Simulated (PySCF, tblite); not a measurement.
# C₆H₁₀GeSe: geometry, infrared bands and NMR shifts

What infrared bands and NMR shifts should C₆H₁₀GeSe (`C=C[C@@H]1[CH2][GeH2][CH]=C[Se]1`) show?

Computed with tblite 0.8.0 and PySCF 2.14.0, with density-fitted response routines of our own, on a single molecule in the gas phase. Atoms count from 0, in the outputs and in this text.

**1. Starting geometry**

18 atoms, charge 0, multiplicity 1; geometry from: force field or distance geometry start.

Bonds of the start (Å): C0–C1 1.35, C1–C2 1.45, C2–C3 1.48, C3–Ge4 1.95, Ge4–C5 1.92, C5–C6 1.33, C6–Se7 1.94, Se7–C2 1.95, C0–H8 1.11, C0–H9 1.05, C1–H10 1.08, C2–H11 1.13, C3–H12 1.12, C3–H13 1.10, Ge4–H14 1.56, Ge4–H15 1.55, C5–H16 1.08, C6–H17 1.08.

**2. Relaxing the molecule with GFN2-xTB**

Job settings and geometry (Å):

```
{"job": {"kind": "relax", "xc": "GFN2-xTB", "basis": "xTB"}, "charge": 0, "multiplicity": 1}
C      2.822600     1.103400    -0.272500
C      2.187800    -0.085300    -0.344200
C      0.751600    -0.105400    -0.182100
C      0.081800    -1.423000    -0.041000
Ge    -1.622800    -1.054400     0.839100
C     -2.420800     0.585500     0.231800
C     -1.894700     1.360300    -0.712900
Se    -0.229100     0.849700    -1.564300
H      2.210300     2.009900    -0.111000
H      3.863000     1.215100    -0.364700
H      2.806500    -0.962500    -0.492700
H      0.509300     0.450200     0.772200
H      0.682600    -2.171400     0.531200
H     -0.151500    -1.890700    -1.010700
H     -1.290600    -0.837200     2.350400
H     -2.624800    -2.226800     0.712100
H     -3.339400     0.907200     0.693000
H     -2.351000     2.281700    -1.045400
```

Started as:

```
> OMP_NUM_THREADS=1 python probes_run.py task.json out
```

One launch serves the whole session: the jobs run in the order shown.

Standard output:

```text
step      E/eV     max force
  0    -624.17901    2.894
  1    -624.37323    2.401
  2    -624.45519    0.814
  3    -624.49745    0.425
  4    -624.52076    0.307
  5    -624.53721    0.378
  6    -624.55811    0.355
  7    -624.57551    0.319
  8    -624.58879    0.264
  9    -624.59679    0.201
 10    -624.60279    0.191
 11    -624.60859    0.190
 12    -624.61400    0.223
 13    -624.61909    0.188
 14    -624.62337    0.177
 15    -624.62659    0.152
 16    -624.62909    0.129
 17    -624.63119    0.116
 18    -624.63339    0.114
 19    -624.63643    0.147
 20    -624.64075    0.185
 21    -624.64581    0.247
 22    -624.65017    0.201
 23    -624.65375    0.135
 24    -624.65693    0.120
 25    -624.66005    0.147
 26    -624.66358    0.163
 27    -624.66713    0.133
 28    -624.67067    0.148
 29    -624.67400    0.144
 30    -624.67680    0.137
 31    -624.67901    0.115
 32    -624.68102    0.128
 33    -624.68321    0.122
 34    -624.68544    0.124
 35    -624.68744    0.101
 36    -624.68929    0.120
 37    -624.69110    0.101
 38    -624.69265    0.096
 39    -624.69392    0.085
 40    -624.69512    0.104
 41    -624.69653    0.124
 42    -624.69828    0.120
 43    -624.70050    0.125
 44    -624.70243    0.088
 45    -624.70380    0.129
 46    -624.70570    0.131
 47    -624.70745    0.123
 48    -624.70883    0.091
 49    -624.70988    0.074
 50    -624.71084    0.082
 51    -624.71172    0.073
 52    -624.71236    0.075
 53    -624.71293    0.055
 54    -624.71347    0.052
 55    -624.71398    0.074
 56    -624.71453    0.069
 57    -624.71499    0.045
 58    -624.71547    0.055
 59    -624.71603    0.059
 60    -624.71662    0.078
 61    -624.71709    0.060
 62    -624.71742    0.039
 63    -624.71772    0.049
 64    -624.71810    0.056
 65    -624.71855    0.065
 66    -624.71895    0.061
 67    -624.71932    0.042
 68    -624.71968    0.055
 69    -624.72006    0.080
 70    -624.72065    0.092
 71    -624.72155    0.084
 72    -624.72263    0.074
 73    -624.72371    0.072
 74    -624.72470    0.099
 75    -624.72569    0.115
 76    -624.72683    0.112
 77    -624.72797    0.093
 78    -624.72889    0.081
 79    -624.72949    0.096
 80    -624.72985    0.060
 81    -624.73032    0.043
 82    -624.73083    0.062
 83    -624.73117    0.062
 84    -624.73158    0.049
 85    -624.73191    0.046
 86    -624.73229    0.053
 87    -624.73271    0.051
 88    -624.73314    0.058
 89    -624.73352    0.050
 90    -624.73385    0.044
 91    -624.73416    0.046
 92    -624.73442    0.038
 93    -624.73463    0.035
 94    -624.73482    0.040
 95    -624.73500    0.039
 96    -624.73508    0.066
 97    -624.73527    0.026
 98    -624.73539    0.028
 99    -624.73551    0.025
100    -624.73560    0.025
101    -624.73568    0.025
102    -624.73575    0.021
103    -624.73581    0.020
104    -624.73585    0.017
105    -624.73588    0.015
106    -624.73591    0.013
107    -624.73594    0.014
108    -624.73598    0.017
109    -624.73603    0.016
110    -624.73606    0.018
111    -624.73611    0.019
112    -624.73617    0.025
113    -624.73625    0.027
114    -624.73632    0.017
115    -624.73638    0.015
116    -624.73642    0.015
117    -624.73648    0.021
118    -624.73653    0.017
119    -624.73659    0.018
120    -624.73666    0.021
121    -624.73676    0.037
122    -624.73690    0.047
123    -624.73708    0.042
124    -624.73726    0.031
125    -624.73744    0.030
126    -624.73763    0.043
127    -624.73786    0.057
128    -624.73806    0.044
129    -624.73819    0.025
130    -624.73827    0.019
131    -624.73834    0.028
132    -624.73841    0.028
133    -624.73846    0.018
134    -624.73849    0.012
135    -624.73852    0.010
136    -624.73854    0.011
137    -624.73856    0.007
```

Step by step: (not every step is listed)

```csv
step,energy from step 0 (eV),largest force (eV/Å)
0,0.0000,2.8942
1,-0.1942,2.4009
2,-0.2762,0.8144
3,-0.3184,0.4254
4,-0.3418,0.3070
5,-0.3582,0.3779
6,-0.3791,0.3554
7,-0.3965,0.3194
8,-0.4098,0.2638
20,-0.4617,0.1853
32,-0.5020,0.1277
44,-0.5234,0.0880
56,-0.5355,0.0686
68,-0.5407,0.0550
80,-0.5508,0.0601
92,-0.5554,0.0381
104,-0.5568,0.0171
116,-0.5574,0.0154
128,-0.5591,0.0441
132,-0.5594,0.0284
133,-0.5595,0.0181
134,-0.5595,0.0117
135,-0.5595,0.0103
136,-0.5595,0.0114
137,-0.5596,0.0073
```

Close pairs (by a distance rule), those that changed most:

```csv
bond,before (Å),after (Å),change (Å)
C2–Se7,1.945,2.010,+0.064
Ge4–H14,1.563,1.507,-0.056
C6–Se7,1.939,1.892,-0.047
Ge4–H15,1.547,1.504,-0.043
C1–C2,1.445,1.488,+0.042
C2–C3,1.485,1.522,+0.037
C2–H11,1.131,1.096,-0.034
C0–C1,1.349,1.321,-0.028
```

The next job starts from the end point, and lists it.

**3. Harmonic vibrations with GFN2-xTB**

Job settings and geometry (Å):

```
{"job": {"kind": "ir", "xc": "GFN2-xTB", "basis": "xTB"}, "charge": 0, "multiplicity": 1}
C      3.094247     0.805481    -0.081853
C      2.106597     0.116510    -0.625728
C      0.694795     0.172424    -0.160336
C      0.114955    -1.211991     0.092949
Ge    -1.629917    -1.045871     1.009175
C     -2.574599     0.418379     0.154923
C     -2.080179     1.182698    -0.816448
Se    -0.346193     1.153453    -1.571914
H      2.928541     1.471766     0.749159
H      4.106106     0.730223    -0.441120
H      2.290744    -0.551353    -1.458778
H      0.610113     0.804089     0.731472
H      0.823890    -1.778459     0.702639
H      0.006179    -1.749803    -0.851043
H     -1.431770    -0.759392     2.474908
H     -2.446434    -2.306164     0.920847
H     -3.595836     0.608967     0.462483
H     -2.679998     1.945361    -1.302990
```

Standard output:

```text
mode    cm-1     km/mol
  1      40.4      0.91
  2      58.2      0.03
  3      96.5      0.72
  4     165.7      1.20
  5     212.6      0.23
  6     253.3      0.24
  7     275.3      4.09
  8     299.1      0.50
  9     373.2      6.45
 10     422.7     28.60
 11     455.2     39.07
 12     519.4     15.85
 13     525.8     20.24
 14     574.6      0.76
 15     608.6     32.11
 16     642.7     53.79
 17     676.5     93.54
 18     687.9     27.90
 19     702.9     75.68
 20     790.5     85.65
 21     839.5    263.95
 22     889.4      0.50
 23     894.2     12.76
 24     926.1      7.43
 25    1012.7     19.48
 26    1047.9      7.86
 27    1079.1     14.46
 28    1104.3      9.91
 29    1142.4      2.82
 30    1182.2     22.19
 31    1200.9      3.48
 32    1255.4     21.59
 33    1271.2      4.61
 34    1300.3      1.38
 35    1411.5      0.54
 36    1451.4      3.12
 37    1571.7    145.06
 38    1698.9      5.09
 39    1942.2    350.01
 40    1998.8    472.19
 41    2894.2     26.58
 42    2935.7     37.52
 43    2961.5     18.35
 44    2989.7     20.86
 45    3011.2     42.02
 46    3045.2     23.77
 47    3099.4     16.23
 48    3129.4     38.70
```

Which atoms move in the most intense modes:

```csv
cm⁻¹,km/mol,atoms
643,53.8,"C3 34 %, C2 11 %"
676,93.5,"H16 31 %, H17 21 %, H14 15 %, C5 14 %"
703,75.7,"C5 16 %, H15 15 %, C6 11 %, C3 11 %"
790,85.7,"H12 24 %, C3 22 %, H13 20 %, H14 11 %"
840,263.9,"H14 49 %, H15 48 %"
1572,145.1,"C5 50 %, C6 47 %"
1942,350.0,"H14 62 %, H15 37 %"
1999,472.2,"H15 62 %, H14 36 %"
```

**4. Shielding tensors: PBE0/pcSseg-1**

Settings changed since step 3:

```diff
@@ -1,2 +1,2 @@
-{"job": {"kind": "ir", "xc": "GFN2-xTB", "basis": "xTB"}, "charge": 0, "multiplicity": 1}
+{"job": {"kind": "nmr", "xc": "PBE0", "basis": "pcSseg-1"}, "charge": 0, "multiplicity": 1}
 C      3.094247     0.805481    -0.081853
```

Method: GIAO PBE0/pcSseg-1 NMR shielding, non-relativistic, gas phase.

Standard output:

```text
coarse grid: 70552 points
cycle   1  E = -4711.7340843656  dE = -7.282e-01  |g| = 1.130e+00  |ddm| = 4.208e+00
cycle   2  E = -4711.7026166478  dE =  3.147e-02  |g| = 1.036e+00  |ddm| = 1.031e+00
cycle   3  E = -4711.8170162943  dE = -1.144e-01  |g| = 1.862e-01  |ddm| = 7.563e-01
cycle   4  E = -4711.8225962102  dE = -5.580e-03  |g| = 8.210e-02  |ddm| = 2.590e-01
cycle   5  E = -4711.8244235677  dE = -1.827e-03  |g| = 1.528e-02  |ddm| = 9.312e-02
cycle   6  E = -4711.8244598360  dE = -3.627e-05  |g| = 5.089e-03  |ddm| = 1.476e-02
cycle   7  E = -4711.8244661765  dE = -6.341e-06  |g| = 1.483e-03  |ddm| = 5.569e-03
final grid: 147080 points
cycle   8  E = -4711.8244328680  dE =  6.929e-07  |g| = 2.240e-03  |ddm| = 3.640e-03
cycle   9  E = -4711.8244302742  dE =  2.594e-06  |g| = 3.852e-03  |ddm| = 4.895e-03
cycle  10  E = -4711.8244340540  dE = -3.780e-06  |g| = 3.229e-04  |ddm| = 3.170e-03
cycle  11  E = -4711.8244340721  dE = -1.808e-08  |g| = 4.832e-05  |ddm| = 3.013e-04
cycle  12  E = -4711.8244340728  dE = -6.685e-10  |g| = 7.968e-06  |ddm| = 6.284e-05
converged SCF energy = -4711.8244340728

GIAO shielding tensors (ppm)
atom      isotropic    diamagn.    paramagn.     s11        s22        s33       span
  0 C       63.591     252.883    -189.293    -45.914     77.846    158.840    204.754
  1 C       38.481     254.473    -215.991    -83.809     52.629    146.624    230.433
  2 C      131.282     246.091    -114.810    110.221    138.779    144.846     34.625
  3 C      167.065     250.037     -82.971    146.591    167.222    187.383     40.792
  4 Ge    1514.334    2753.267   -1238.933   1471.357   1488.948   1582.696    111.339
  5 C       61.878     257.640    -195.762    -45.176     52.909    177.901    223.078
  6 C       29.318     254.095    -224.777    -83.302     35.371    135.883    219.185
  7 Se    1367.854    2999.042   -1631.187    865.643   1460.152   1777.767    912.124
  8 H       26.117      31.415      -5.298     22.102     24.989     31.260      9.157
  9 H       26.311      27.546      -1.235     23.419     24.981     30.532      7.113
 10 H       25.576      30.798      -5.222     22.540     24.507     29.680      7.140
 11 H       27.629      33.453      -5.824     24.152     26.942     31.794      7.642
 12 H       30.236      30.948      -0.712     24.624     28.704     37.380     12.756
 13 H       29.928      31.202      -1.273     26.277     28.489     35.019      8.743
 14 H       27.377      28.887      -1.510     21.127     21.760     39.244     18.117
 15 H       27.548      28.372      -0.824     21.077     21.558     40.010     18.933
 16 H       25.371      28.691      -3.320     23.098     26.156     26.860      3.763
 17 H       24.150      29.119      -4.969     20.546     24.403     27.502      6.956
```

Wall time 3.2 min (1 thread of Intel Xeon at 2.50GHz, shared host); peak memory 1.1 GiB.

The references, computed at this level on geometries of the same kind, shield at (ppm): 1H TMS 31.72, 13C TMS 186.9, 77Se Me2Se 1758, 73Ge GeMe4 1331. Their shielding less the atom's gives the shift. The references are single molecules in the gas phase.

```csv
atoms,environment,σ (ppm),δ (ppm)
C6,alkene CH,29.3,157.6
C1,alkene CH,38.5,148.4
C5,alkene CH,61.9,125.0
C0,terminal =CH2 carbon,63.6,123.3
C2,allylic sp3 CH bonded to Se,131.3,55.6
C3,sp3 CH2 bonded to Ge,167.1,19.9
H17,hydrogen on an alkene CH,24.15,7.57
H16,hydrogen on an alkene CH,25.37,6.35
H10,hydrogen on an alkene CH,25.58,6.14
H8,hydrogen on a terminal =CH2 carbon,26.12,5.60
H9,hydrogen on a terminal =CH2 carbon,26.31,5.41
H14,"hydrogen on a germanium bonded to 2 C, in a 6-membered ring",27.38,4.34
H15,"hydrogen on a germanium bonded to 2 C, in a 6-membered ring",27.55,4.17
H11,hydrogen on an allylic sp3 CH bonded to Se,27.63,4.09
H13,hydrogen on an sp3 CH2 bonded to Ge,29.93,1.79
H12,hydrogen on an sp3 CH2 bonded to Ge,30.24,1.48
Ge4,"germanium bonded to 2 C, 2 H, in a 6-membered ring",1514,-183
Se7,"selenium bonded to 2 C, in a 6-membered ring",1368,390
```

The run also stored atomic charges by several schemes (e):

```csv
atoms,Mulliken,IAO,Hirshfeld,ESP fit
C0,-0.12,-0.31,-0.09,-0.46
C1,-0.13,-0.14,-0.05,0.00
C2,-0.38,-0.19,-0.03,-0.16
C3,-0.39,-0.50,-0.16,-0.28
Ge4,0.54,0.64,0.33,0.51
C5,-0.42,-0.43,-0.16,-0.35
C6,-0.18,-0.27,-0.08,-0.23
Se7,0.04,0.17,0.05,-0.09
```

Mayer bond orders: C0–C1 1.97, C1–C2 0.98, C2–C3 0.94, C3–Ge4 0.93, Ge4–C5 0.87, C5–C6 1.81, C6–Se7 1.08, Se7–C2 0.99.

Ring of atoms C2, C3, Ge4, C5, C6, Se7: NICS(0) -1.9, NICS(1) -1.3, NICS(1)zz 5.9 ppm (means of both faces).

Orbitals, density, ELF and potential are computed afterwards from the orbital file.

Frontier orbitals at PBE0/pcSseg-1, with the share of their density that lies nearest to each atom:

```csv
orbital,energy (eV),lies on
HOMO,-6.10,Se7 62 %; C5 18 %
LUMO,-0.58,"Se7 15 %; C0, C5, C6 about 13 % each; C1 10 %"
```

ELF in a plane through or near 7 of the atoms.

Values, 10 rows by 14 columns:
```
0.00 0.00 0.00 0.00 0.00 0.00 0.00 0.00 0.00 0.00 0.00 0.00 0.00 0.00
0.00 0.00 0.00 0.00 0.00 0.00 0.09 0.11 0.00 0.09 0.00 0.00 0.00 0.00
0.00 0.00 0.00 0.00 0.00 0.08 0.87 0.82 0.08 0.99 0.73 0.00 0.00 0.00
0.00 0.00 0.02 0.20 0.51 0.03 0.74 0.42 0.74 0.48 0.04 0.04 0.00 0.00
0.00 0.01 0.97 0.80 0.90 0.53 0.62 0.50 0.27 0.47 0.88 0.91 0.00 0.00
0.00 0.01 0.97 0.75 0.90 0.67 0.32 0.58 0.31 0.72 0.31 0.05 0.00 0.00
0.00 0.00 0.01 0.20 0.62 0.06 0.67 0.66 0.22 0.41 0.54 0.02 0.00 0.00
0.00 0.00 0.00 0.00 0.00 0.08 0.99 0.45 0.18 0.90 0.99 0.17 0.00 0.00
0.00 0.00 0.00 0.00 0.00 0.00 0.01 0.00 0.00 0.11 0.10 0.00 0.00 0.00
0.00 0.00 0.00 0.00 0.00 0.00 0.00 0.00 0.00 0.00 0.00 0.00 0.00 0.00
```
The map spans 13.6 Å across and 10.5 Å up, centred on the molecule. Atoms in the plane (x, y in Å): C2 (-0.7, 0.1), Ge4 (1.8, -1.2), C5 (2.5, 0.6), C6 (1.9, 1.7), H9 (-4.2, 0.3), H12 (-0.6, -2.0), H17 (2.3, 2.7).

log10 of the density (e/Å³) in the same plane.

Values, 10 rows by 14 columns:
```
-4.0 -4.0 -4.0 -4.0 -4.0 -4.0 -4.0 -4.0 -4.0 -4.0 -4.0 -4.0 -4.0 -4.0
-4.0 -4.0 -4.0 -4.0 -4.0 -3.5 -2.5 -2.3 -2.7 -2.4 -3.0 -4.0 -4.0 -4.0
-4.0 -4.0 -4.0 -3.7 -3.3 -2.3 -1.2 -0.9 -1.2 -0.5 -1.6 -3.4 -4.0 -4.0
-4.0 -3.8 -2.6 -1.8 -1.5 -1.6 -0.5  0.0  0.0  0.2 -1.2 -2.2 -3.7 -4.0
-4.0 -2.9 -1.1 -0.3 -0.1 -0.4 -0.1 -0.4 -0.6  0.4 -0.1 -1.3 -3.1 -4.0
-4.0 -2.9 -1.1 -0.4  0.1  0.0  0.2 -0.3 -0.5 -0.1 -0.8 -2.0 -3.6 -4.0
-4.0 -3.8 -2.6 -1.8 -1.3 -1.4 -0.3  0.1  0.4  0.8 -0.9 -2.4 -3.9 -4.0
-4.0 -4.0 -4.0 -3.5 -3.0 -2.1 -0.7 -1.0 -1.1 -0.6 -0.9 -2.4 -4.0 -4.0
-4.0 -4.0 -4.0 -4.0 -4.0 -3.6 -2.8 -2.9 -2.7 -2.3 -2.5 -3.4 -4.0 -4.0
-4.0 -4.0 -4.0 -4.0 -4.0 -4.0 -4.0 -4.0 -4.0 -3.8 -4.0 -4.0 -4.0 -4.0
```
The map spans 13.6 Å across and 10.5 Å up, centred on the molecule. Atoms in the plane (x, y in Å): C2 (-0.7, 0.1), Ge4 (1.8, -1.2), C5 (2.5, 0.6), C6 (1.9, 1.7), H9 (-4.2, 0.3), H12 (-0.6, -2.0), H17 (2.3, 2.7).

On the surface of density 0.002 e/bohr³ the electrostatic potential runs from -0.87 V near Se7 to 0.88 V near H17.

**5. What came out**

| quantity | value |
| --- | --- |
| strongest single infrared mode (GFN2-xTB) | 1999 cm⁻¹, 472 km/mol |
| zero-point energy (GFN2-xTB) | 82.4 kcal/mol |
| 13C shifts against TMS (PBE0/pcSseg-1) | 157.6, 148.4, 125.0, 123.3, 55.6, 19.9 ppm |
| 1H shifts against TMS (PBE0/pcSseg-1) | 7.57, 6.35, 6.14, 5.60, 5.41, 4.34, 4.17, 4.09, 1.79, 1.48 ppm |
| 73Ge shifts against GeMe4 (PBE0/pcSseg-1) | -183 ppm |
| 77Se shifts against Me2Se (PBE0/pcSseg-1) | 390 ppm |
| surface potential, least and greatest | -0.87 V and 0.88 V |

The optimisation took 137 steps and gained 0.560 eV; among the close pairs (by a distance rule), C2–Se7 changed most, from 1.945 to 2.010 Å. All 48 modes are real, so the xTB geometry is a minimum. The strongest single mode, at 1999 cm⁻¹, moves mainly H15 and H14. Unscaled tight-binding wavenumbers are off by several per cent, some by more. Its intensities can rank the bands wrongly. At PBE0/pcSseg-1: Shielding is most anisotropic at Se7 (span 912 ppm, paramagnetic term -1631 ppm). By nearest atom (PBE0/pcSseg-1), the HOMO sits on Se7 62 %; C5 18 % and the LUMO on Se7 15 %; C0, C5, C6 about 13 % each. Spin-orbit coupling is left out, which matters for shieldings and couplings at and beside the heavy atoms.
